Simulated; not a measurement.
# A Ga vacancy in wurtzite GaN, 95 atoms, charge −3

How high is the barrier for this jump? The start is relaxed, a band joins it to the far end, and PBEsol and HSE06 are the levels used.

Method: density functional theory, PAW datasets, plane waves.

## (1) The system as built

95 atoms (47 Ga, 48 N); a = 9.548 Å, b = 11.025 Å, c = 10.371 Å, α = 90.00°, β = 90.00°, γ = 90.00°. All atoms were shaken off their sites by about 0.02 Å along each axis. Defect site 1: (0.500, 0.417, 0.500).

Plan of the steps: (2) PBEsol relaxation at the single k point (¼, ¼, ¼), on 1 × NVIDIA GB300 Max-Q with 8 threads of Arm Neoverse-V2; (3) HSE06 single point at the single k point (¼, ¼, ¼), on 1 × NVIDIA GB300 Max-Q with 8 threads of Arm Neoverse-V2; (4) PBEsol band at the single k point (¼, ¼, ¼), on 1 × NVIDIA GB300 Max-Q with 8 threads of Arm Neoverse-V2; (5) HSE06 single point at the single k point (¼, ¼, ¼), on 1 × NVIDIA GB300 Max-Q with 8 threads of Arm Neoverse-V2.

## (2) PBEsol relaxation in the fixed cell

The input, in.yaml:

```yaml
crystal:
  lattice:
    - [9.548238, 0.000000, 0.000000]
    - [0.000000, 11.025355, 0.000000]
    - [0.000000, 0.000000, 10.371236]
  atoms:
    - { symbol: Ga, position: [0.165169, 0.082274, 0.251126] }
    - { symbol: Ga, position: [0.162803, 0.083351, 0.748408] }
    - { symbol: Ga, position: [0.000830, 0.333952, 0.251674] }
    - { symbol: Ga, position: [0.999924, 0.335107, 0.750122] }
    - { symbol: Ga, position: [0.500769, 0.082173, 0.249036] }
    - { symbol: Ga, position: [0.498258, 0.082559, 0.751919] }
    - { symbol: Ga, position: [0.333357, 0.333491, 0.248174] }
    - { symbol: Ga, position: [0.334339, 0.333333, 0.749783] }
    - { symbol: Ga, position: [0.167314, 0.587161, 0.253131] }
    - { symbol: Ga, position: [0.165396, 0.582902, 0.746777] }
    - { symbol: Ga, position: [0.996770, 0.834045, 0.250778] }
    - { symbol: Ga, position: [0.999084, 0.829299, 0.749101] }
    - { symbol: Ga, position: [0.831224, 0.082863, 0.248515] }
    - { symbol: Ga, position: [0.828568, 0.080368, 0.750021] }
    - { symbol: Ga, position: [0.666094, 0.334594, 0.248211] }
    - { symbol: Ga, position: [0.667148, 0.333759, 0.749739] }
    - { symbol: Ga, position: [0.495822, 0.582097, 0.246814] }
    - { symbol: Ga, position: [0.495393, 0.583953, 0.747998] }
    - { symbol: Ga, position: [0.334482, 0.832693, 0.250668] }
    - { symbol: Ga, position: [0.336901, 0.830984, 0.750362] }
    - { symbol: Ga, position: [0.835264, 0.582357, 0.251270] }
    - { symbol: Ga, position: [0.833676, 0.583731, 0.749378] }
    - { symbol: Ga, position: [0.663400, 0.831312, 0.250006] }
    - { symbol: Ga, position: [0.669127, 0.831431, 0.749384] }
    - { symbol: Ga, position: [0.996717, 0.165570, 0.498719] }
    - { symbol: Ga, position: [0.998654, 0.166280, 0.000598] }
    - { symbol: Ga, position: [0.334273, 0.167288, 0.502966] }
    - { symbol: Ga, position: [0.331834, 0.170094, 0.000107] }
    - { symbol: Ga, position: [0.165071, 0.412613, 0.499205] }
    - { symbol: Ga, position: [0.166708, 0.416860, 0.998792] }
    - { symbol: Ga, position: [0.998312, 0.667210, 0.495457] }
    - { symbol: Ga, position: [0.000112, 0.665132, 0.999306] }
    - { symbol: Ga, position: [0.662702, 0.164643, 0.499839] }
    - { symbol: Ga, position: [0.666957, 0.166287, 0.998537] }
    - { symbol: Ga, position: [0.500667, 0.413299, 0.999387] }
    - { symbol: Ga, position: [0.331060, 0.664406, 0.493943] }
    - { symbol: Ga, position: [0.330939, 0.667112, 0.001404] }
    - { symbol: Ga, position: [0.167079, 0.916642, 0.501444] }
    - { symbol: Ga, position: [0.167160, 0.917526, 0.000438] }
    - { symbol: Ga, position: [0.830495, 0.414319, 0.501310] }
    - { symbol: Ga, position: [0.833275, 0.418306, 0.000182] }
    - { symbol: Ga, position: [0.664366, 0.663860, 0.500559] }
    - { symbol: Ga, position: [0.667249, 0.666734, 0.001653] }
    - { symbol: Ga, position: [0.502428, 0.918641, 0.497823] }
    - { symbol: Ga, position: [0.499385, 0.913254, 0.001920] }
    - { symbol: Ga, position: [0.829338, 0.918440, 0.498284] }
    - { symbol: Ga, position: [0.828750, 0.916760, 0.000567] }
    - { symbol: N, position: [0.000896, 0.167351, 0.187107] }
    - { symbol: N, position: [0.999911, 0.166964, 0.687822] }
    - { symbol: N, position: [0.334630, 0.166573, 0.187134] }
    - { symbol: N, position: [0.331826, 0.164759, 0.684717] }
    - { symbol: N, position: [0.166784, 0.416638, 0.191798] }
    - { symbol: N, position: [0.166957, 0.418126, 0.692373] }
    - { symbol: N, position: [0.005586, 0.668422, 0.189542] }
    - { symbol: N, position: [0.001109, 0.665586, 0.688030] }
    - { symbol: N, position: [0.666265, 0.166600, 0.190803] }
    - { symbol: N, position: [0.668814, 0.165897, 0.686776] }
    - { symbol: N, position: [0.499477, 0.416400, 0.190976] }
    - { symbol: N, position: [0.500919, 0.415515, 0.688868] }
    - { symbol: N, position: [0.331152, 0.668381, 0.189172] }
    - { symbol: N, position: [0.331793, 0.666315, 0.684834] }
    - { symbol: N, position: [0.167573, 0.919058, 0.187099] }
    - { symbol: N, position: [0.166494, 0.917986, 0.688822] }
    - { symbol: N, position: [0.833815, 0.416948, 0.184338] }
    - { symbol: N, position: [0.831692, 0.418602, 0.688440] }
    - { symbol: N, position: [0.668685, 0.664309, 0.187478] }
    - { symbol: N, position: [0.663863, 0.664800, 0.687404] }
    - { symbol: N, position: [0.500641, 0.918867, 0.186754] }
    - { symbol: N, position: [0.500514, 0.919168, 0.691983] }
    - { symbol: N, position: [0.832040, 0.918594, 0.188591] }
    - { symbol: N, position: [0.831840, 0.917187, 0.688880] }
    - { symbol: N, position: [0.166640, 0.083393, 0.440780] }
    - { symbol: N, position: [0.167902, 0.085858, 0.939003] }
    - { symbol: N, position: [0.997066, 0.334062, 0.436191] }
    - { symbol: N, position: [0.000194, 0.335918, 0.941286] }
    - { symbol: N, position: [0.498618, 0.084999, 0.441910] }
    - { symbol: N, position: [0.497243, 0.079514, 0.938758] }
    - { symbol: N, position: [0.334725, 0.333959, 0.437136] }
    - { symbol: N, position: [0.329597, 0.333504, 0.940748] }
    - { symbol: N, position: [0.167478, 0.585354, 0.437745] }
    - { symbol: N, position: [0.166711, 0.578294, 0.942528] }
    - { symbol: N, position: [0.000234, 0.832553, 0.441397] }
    - { symbol: N, position: [0.999240, 0.831643, 0.937202] }
    - { symbol: N, position: [0.834372, 0.081874, 0.439400] }
    - { symbol: N, position: [0.836235, 0.086379, 0.935428] }
    - { symbol: N, position: [0.666575, 0.334131, 0.438017] }
    - { symbol: N, position: [0.666349, 0.335055, 0.936399] }
    - { symbol: N, position: [0.498968, 0.583872, 0.436844] }
    - { symbol: N, position: [0.502993, 0.585266, 0.936351] }
    - { symbol: N, position: [0.335031, 0.832685, 0.436639] }
    - { symbol: N, position: [0.334667, 0.828849, 0.940465] }
    - { symbol: N, position: [0.832238, 0.582254, 0.437457] }
    - { symbol: N, position: [0.829152, 0.583635, 0.936779] }
    - { symbol: N, position: [0.665263, 0.832278, 0.439105] }
    - { symbol: N, position: [0.671906, 0.835156, 0.938963] }
  symmetry: { detect: false }
kpoints:
  mp_grid: { grid: [1, 1, 1], shift: [0.25, 0.25, 0.25] }
hamiltonian:
  xc: pbesol
total_charge: -3
scf:
  occupations: { method: fermi_dirac, width: 0.01 }
relax:
  f_tol: 0.03
  max_steps: 80
  escape_saddle: false
  adjacent_minimum: "off"
output:
  forces: true
  eigenvalues: true
  populations: true
  charged_corrections: { epsilon: 9.5 }
```

The run is started by

```sh
dft run in.yaml --threads 8 --pin off --max-ram 118750MiB --runs-dir r --events-out ev --progress --plain --backend cuda --devices 0,
```

The log of this run was not kept. Its report gave:

| item | value |
| --- | --- |
| plane waves | 21341 |
| k points | 1 |
| bands | 522 |
| electrons | 854 |
| SCF iterations of the last step | 6 |
| free energy (eV) | -194115.9812 |
| E at zero smearing (eV) | -194115.9812 |
| Fermi energy (eV) | 11.314 |
| largest force (eV/Å) | 0.006 on atom 59 |
| monopole term (eV) | 1.869 |

Wall time 12 s (1 × NVIDIA GB300 Max-Q with 8 threads of Arm Neoverse-V2, shared host); peak host memory 2.1 GiB.

Recorded steps of the relaxation:

| accepted step | energy change (eV) | largest force component (eV/Å) | SCF cycles |
| --- | --- | --- | --- |
| 1 | 0.000 | 2.666 | 8 |
| 2 | -1.866 | 1.144 | 6 |
| 3 | -2.413 | 0.395 | 6 |
| 4 | -2.452 | 0.389 | 6 |
| 5 | -2.496 | 0.033 | 5 |
| 6 | -2.496 | 0.006 | 6 |

Largest shifts, less the median shift:

| atom | shift (Å) | dx | dy | dz |
| --- | --- | --- | --- | --- |
| N88 | 0.174 | 0.008 | 0.166 | -0.052 |
| N78 | 0.165 | -0.131 | -0.087 | -0.049 |
| N59 | 0.162 | -0.010 | 0.012 | 0.161 |
| N86 | 0.158 | 0.116 | -0.089 | -0.059 |
| Ga17 | 0.084 | 0.039 | -0.008 | 0.074 |
| Ga29 | 0.080 | 0.074 | 0.026 | -0.012 |
| N81 | 0.078 | -0.003 | 0.056 | -0.054 |
| Ga33 | 0.077 | 0.026 | 0.070 | -0.020 |

Neighbours of the vacant site, before and after:

| atom | before (Å) | after (Å) | own shift (Å) |
| --- | --- | --- | --- |
| N86 | 1.941 | 2.095 | 0.156 |
| N78 | 1.935 | 2.102 | 0.167 |
| N59 | 1.960 | 2.123 | 0.164 |
| N88 | 1.956 | 2.128 | 0.172 |
| Ga40 | 3.156 | 3.118 | 0.049 |
| Ga18 | 3.167 | 3.121 | 0.066 |
| Ga16 | 3.178 | 3.122 | 0.059 |
| Ga15 | 3.185 | 3.125 | 0.067 |

At the single k point (¼, ¼, ¼) the filled levels end at 10.364 eV and the empty ones begin at 12.263 eV, a spacing of 1.90 eV.

## (3) Single point with HSE06

The input, in.yaml:

```yaml
crystal:
  lattice:
    - [9.548238, 0.000000, 0.000000]
    - [0.000000, 11.025355, 0.000000]
    - [0.000000, 0.000000, 10.371236]
  atoms:
    - { symbol: Ga, position: [0.167118, 0.084541, 0.252316] }
    - { symbol: Ga, position: [0.166417, 0.084078, 0.749317] }
    - { symbol: Ga, position: [0.999494, 0.334985, 0.253265] }
    - { symbol: Ga, position: [0.999527, 0.334369, 0.748376] }
    - { symbol: Ga, position: [0.499536, 0.083106, 0.250909] }
    - { symbol: Ga, position: [0.499549, 0.083875, 0.748531] }
    - { symbol: Ga, position: [0.334917, 0.334092, 0.254467] }
    - { symbol: Ga, position: [0.336549, 0.334952, 0.746309] }
    - { symbol: Ga, position: [0.166791, 0.582581, 0.250644] }
    - { symbol: Ga, position: [0.167313, 0.582353, 0.748732] }
    - { symbol: Ga, position: [0.999530, 0.833218, 0.250965] }
    - { symbol: Ga, position: [0.999531, 0.832521, 0.750477] }
    - { symbol: Ga, position: [0.831935, 0.084552, 0.252333] }
    - { symbol: Ga, position: [0.832664, 0.084053, 0.749276] }
    - { symbol: Ga, position: [0.664220, 0.334092, 0.254460] }
    - { symbol: Ga, position: [0.662492, 0.334936, 0.746172] }
    - { symbol: Ga, position: [0.499557, 0.581258, 0.254138] }
    - { symbol: Ga, position: [0.499508, 0.579491, 0.745994] }
    - { symbol: Ga, position: [0.332847, 0.831629, 0.252077] }
    - { symbol: Ga, position: [0.332913, 0.832563, 0.749302] }
    - { symbol: Ga, position: [0.832272, 0.582599, 0.250624] }
    - { symbol: Ga, position: [0.831785, 0.582383, 0.748696] }
    - { symbol: Ga, position: [0.666206, 0.831638, 0.252057] }
    - { symbol: Ga, position: [0.666137, 0.832554, 0.749286] }
    - { symbol: Ga, position: [0.999559, 0.169452, 0.498222] }
    - { symbol: Ga, position: [0.999583, 0.167365, 0.000804] }
    - { symbol: Ga, position: [0.334133, 0.170813, 0.498155] }
    - { symbol: Ga, position: [0.332845, 0.166874, 0.000264] }
    - { symbol: Ga, position: [0.172536, 0.414861, 0.498273] }
    - { symbol: Ga, position: [0.166555, 0.415908, 0.000342] }
    - { symbol: Ga, position: [0.999596, 0.664429, 0.499705] }
    - { symbol: Ga, position: [0.999587, 0.665518, 0.000399] }
    - { symbol: Ga, position: [0.665082, 0.170832, 0.498097] }
    - { symbol: Ga, position: [0.666357, 0.166889, 0.000233] }
    - { symbol: Ga, position: [0.499595, 0.416479, 0.995177] }
    - { symbol: Ga, position: [0.336733, 0.663753, 0.498371] }
    - { symbol: Ga, position: [0.333365, 0.666341, 0.000197] }
    - { symbol: Ga, position: [0.165066, 0.916823, 0.500388] }
    - { symbol: Ga, position: [0.166299, 0.916785, 0.000920] }
    - { symbol: Ga, position: [0.826565, 0.414867, 0.498265] }
    - { symbol: Ga, position: [0.832594, 0.415913, 0.000265] }
    - { symbol: Ga, position: [0.662472, 0.663695, 0.498375] }
    - { symbol: Ga, position: [0.665845, 0.666351, 0.000144] }
    - { symbol: Ga, position: [0.499586, 0.915702, 0.498848] }
    - { symbol: Ga, position: [0.499588, 0.916657, 0.000511] }
    - { symbol: Ga, position: [0.834058, 0.916792, 0.500374] }
    - { symbol: Ga, position: [0.832868, 0.916803, 0.000911] }
    - { symbol: N, position: [0.999573, 0.167236, 0.189012] }
    - { symbol: N, position: [0.999579, 0.166852, 0.688083] }
    - { symbol: N, position: [0.333486, 0.165016, 0.187031] }
    - { symbol: N, position: [0.332508, 0.165517, 0.688193] }
    - { symbol: N, position: [0.165536, 0.417241, 0.187026] }
    - { symbol: N, position: [0.166099, 0.416581, 0.688268] }
    - { symbol: N, position: [0.999591, 0.666944, 0.188405] }
    - { symbol: N, position: [0.999616, 0.666404, 0.688676] }
    - { symbol: N, position: [0.665651, 0.165014, 0.186993] }
    - { symbol: N, position: [0.666679, 0.165500, 0.688138] }
    - { symbol: N, position: [0.499590, 0.416620, 0.184044] }
    - { symbol: N, position: [0.499542, 0.416513, 0.704575] }
    - { symbol: N, position: [0.331443, 0.666733, 0.186869] }
    - { symbol: N, position: [0.332360, 0.667354, 0.688201] }
    - { symbol: N, position: [0.166173, 0.916875, 0.188874] }
    - { symbol: N, position: [0.165494, 0.916482, 0.689452] }
    - { symbol: N, position: [0.833618, 0.417296, 0.186956] }
    - { symbol: N, position: [0.833102, 0.416636, 0.688273] }
    - { symbol: N, position: [0.667731, 0.666744, 0.186825] }
    - { symbol: N, position: [0.666795, 0.667348, 0.688202] }
    - { symbol: N, position: [0.499571, 0.915314, 0.188678] }
    - { symbol: N, position: [0.499584, 0.916181, 0.688255] }
    - { symbol: N, position: [0.832993, 0.916885, 0.188866] }
    - { symbol: N, position: [0.833675, 0.916453, 0.689440] }
    - { symbol: N, position: [0.164249, 0.081272, 0.439615] }
    - { symbol: N, position: [0.165372, 0.082789, 0.938261] }
    - { symbol: N, position: [0.999439, 0.336194, 0.440282] }
    - { symbol: N, position: [0.999503, 0.333097, 0.937404] }
    - { symbol: N, position: [0.499501, 0.081691, 0.438564] }
    - { symbol: N, position: [0.499505, 0.082661, 0.937466] }
    - { symbol: N, position: [0.320652, 0.325991, 0.432576] }
    - { symbol: N, position: [0.330301, 0.331623, 0.938827] }
    - { symbol: N, position: [0.166090, 0.583710, 0.438395] }
    - { symbol: N, position: [0.166016, 0.583288, 0.937499] }
    - { symbol: N, position: [0.999499, 0.831486, 0.439036] }
    - { symbol: N, position: [0.999485, 0.832818, 0.939095] }
    - { symbol: N, position: [0.834752, 0.081261, 0.439634] }
    - { symbol: N, position: [0.833640, 0.082794, 0.938221] }
    - { symbol: N, position: [0.678436, 0.325971, 0.432509] }
    - { symbol: N, position: [0.668681, 0.331628, 0.938738] }
    - { symbol: N, position: [0.499508, 0.598781, 0.431972] }
    - { symbol: N, position: [0.499501, 0.586041, 0.938582] }
    - { symbol: N, position: [0.330113, 0.835304, 0.439531] }
    - { symbol: N, position: [0.332457, 0.833900, 0.938143] }
    - { symbol: N, position: [0.832969, 0.583751, 0.438376] }
    - { symbol: N, position: [0.833005, 0.583288, 0.937453] }
    - { symbol: N, position: [0.668849, 0.835291, 0.439506] }
    - { symbol: N, position: [0.666530, 0.833910, 0.938125] }
  symmetry: { detect: false }
kpoints:
  mp_grid: { grid: [1, 1, 1], shift: [0.25, 0.25, 0.25] }
hamiltonian:
  xc: hse06
total_charge: -3
scf:
  occupations: { method: fermi_dirac, width: 0.01 }
output:
  forces: true
  eigenvalues: true
  populations: true
  charged_corrections: { epsilon: 9.5 }
  eigenstates: { kpoints: [[0.25, 0.25, 0.25]], e_range: [-6.0, 6.0], localisation: true }
```

The run is started by

```sh
dft run in.yaml --threads 8 --pin off --max-ram 118750MiB --runs-dir r --events-out ev --progress --plain --backend cuda --devices 0,
```

From the report of the run (the log itself wasn't saved):

| item | value |
| --- | --- |
| plane waves | 21341 |
| k points | 1 |
| bands | 522 |
| electrons | 854 |
| SCF iterations | 22 |
| outer exchange loops | 2 |
| free energy (eV) | -196262.5565 |
| E at zero smearing (eV) | -196262.5565 |
| Fermi energy (eV) | 11.270 |
| largest force (eV/Å) | 0.174 on atom 59 |
| monopole term (eV) | 1.869 |

Run time: 52 s. Hardware: 1 × NVIDIA GB300 Max-Q with 8 threads of Arm Neoverse-V2, shared host; peak host memory 4.8 GiB.

Top filled level 9.666 eV, lowest empty level 12.874 eV: 3.21 eV apart at the single k point (¼, ¼, ¼).

Frontier states and how far they spread:

| level (eV) | spin | filling | atoms sharing it | main element | its share | largest atom |
| --- | --- | --- | --- | --- | --- | --- |
| -0.30 | both | 2.00 | 7.2 | N | 0.88 | N78 (0.24) |
| -0.21 | both | 2.00 | 4.5 | N | 0.89 | N88 (0.39) |
| 0.00 | both | 2.00 | 5.2 | N | 0.89 | N86 (0.33) |
| 3.21 | both | 0.00 | 89.3 | N | 0.59 | – |

On these atoms HSE06 leaves forces up to 0.17 eV/Å (on N59), as they were relaxed at another level of theory (and may have been on other k points).

## (4) The band

The input, in.yaml:

```yaml
crystal:
  lattice:
    - [9.548238, 0.000000, 0.000000]
    - [0.000000, 11.025355, 0.000000]
    - [0.000000, 0.000000, 10.371236]
  atoms:
    - { symbol: Ga, position: [0.167118, 0.084541, 0.252316] }
    - { symbol: Ga, position: [0.166417, 0.084078, 0.749317] }
    - { symbol: Ga, position: [0.999494, 0.334985, 0.253265] }
    - { symbol: Ga, position: [0.999527, 0.334369, 0.748376] }
    # ... 3 atom lines left out here ...
    - { symbol: Ga, position: [0.336549, 0.334952, 0.746309] }
    # ... 9 atom lines left out here ...
    - { symbol: Ga, position: [0.499508, 0.579491, 0.745994] }
    # ... 8 atom lines left out here ...
    - { symbol: Ga, position: [0.334133, 0.170813, 0.498155] }
    # ... 12 atom lines left out here ...
    - { symbol: Ga, position: [0.826565, 0.414867, 0.498265] }
    # ... 1 atom line left out here ...
    - { symbol: Ga, position: [0.662472, 0.663695, 0.498375] }
    # ... 16 atom lines left out here ...
    - { symbol: N, position: [0.499542, 0.416513, 0.704575] }
    # ... 18 atom lines left out here ...
    - { symbol: N, position: [0.320652, 0.325991, 0.432576] }
    # ... 7 atom lines left out here ...
    - { symbol: N, position: [0.678436, 0.325971, 0.432509] }
    # ... 1 atom line left out here ...
    - { symbol: N, position: [0.499508, 0.598781, 0.431972] }
    # ... 7 atom lines left out here ...
  symmetry: { detect: false }
kpoints:
  mp_grid: { grid: [1, 1, 1], shift: [0.25, 0.25, 0.25] }
hamiltonian:
  xc: pbesol
total_charge: -3
scf:
  occupations: { method: fermi_dirac, width: 0.01 }
neb:
  images: 5
  f_tol: 0.06
  max_iterations: 90
  relax_end_points: true
  final_atoms:
    - { symbol: Ga, position: [0.167118, 0.084541, 0.252316] }
    - { symbol: Ga, position: [0.166417, 0.084078, 0.749317] }
    - { symbol: Ga, position: [0.999494, 0.334985, 0.253265] }
    - { symbol: Ga, position: [0.999527, 0.334369, 0.748376] }
    # ... 3 atom lines left out here ...
    - { symbol: Ga, position: [0.336549, 0.334952, 0.746309] }
    # ... 9 atom lines left out here ...
    - { symbol: Ga, position: [0.499508, 0.579491, 0.745994] }
    # ... 8 atom lines left out here ...
    - { symbol: Ga, position: [0.334133, 0.170813, 0.498155] }
    # ... 12 atom lines left out here ...
    - { symbol: Ga, position: [0.500000, 0.416670, 0.499850] }
    # ... 1 atom line left out here ...
    - { symbol: Ga, position: [0.662472, 0.663695, 0.498375] }
    # ... 16 atom lines left out here ...
    - { symbol: N, position: [0.499542, 0.416513, 0.704575] }
    # ... 18 atom lines left out here ...
    - { symbol: N, position: [0.320652, 0.325991, 0.432576] }
    # ... 7 atom lines left out here ...
    - { symbol: N, position: [0.678436, 0.325971, 0.432509] }
    # ... 1 atom line left out here ...
    - { symbol: N, position: [0.499508, 0.598781, 0.431972] }
    # ... 7 atom lines left out here ...
```

The run is started by

```sh
dft run in.yaml --threads 8 --pin off --max-ram 118750MiB --runs-dir r --events-out ev --progress --plain --backend cuda --devices 0,
```

The log of this run was not kept. Its report gave:

| item | value |
| --- | --- |
| plane waves | 21341 |
| k points | 1 |
| bands | 522 |
| electrons | 854 |
| SCF iterations of the last step | 7 |
| free energy (eV) | -194113.7706 |
| E at zero smearing (eV) | -194113.7706 |
| Fermi energy (eV) | 11.440 |
| largest force (eV/Å) | 0.024 on atom 40 |

Wall time 67 s (1 × NVIDIA GB300 Max-Q with 8 threads of Arm Neoverse-V2, shared host); peak host memory 2.9 GiB.

Images of the final band:

| image | path (Å) | energy (eV) | Ga40: x | y | z (Å) |
| --- | --- | --- | --- | --- | --- |
| 0 | 0.00 | 0.000 | 7.892 | 4.574 | 5.168 |
| 1 | 0.60 | 0.693 | 7.456 | 4.706 | 5.259 |
| 2 | 1.21 | 1.791 | 6.933 | 4.876 | 5.377 |
| 3 | 1.81 | 2.211 | 6.366 | 4.958 | 5.438 |
| 4 | 2.42 | 1.796 | 5.796 | 4.878 | 5.378 |
| 5 | 3.03 | 0.705 | 5.271 | 4.708 | 5.261 |
| 6 | 3.63 | 0.000 | 4.831 | 4.574 | 5.168 |

At the highest image the nearest atoms to Ga40 are N86 at 1.80 Å, N92 at 2.25 Å, N88 at 2.26 Å, N65 at 2.26 Å, N59 at 2.27 Å.

The barrier read from these images is 2.21 eV, at the single k point (¼, ¼, ¼) in a cell of 95 atoms.

(Continued in part 2 of 2.)
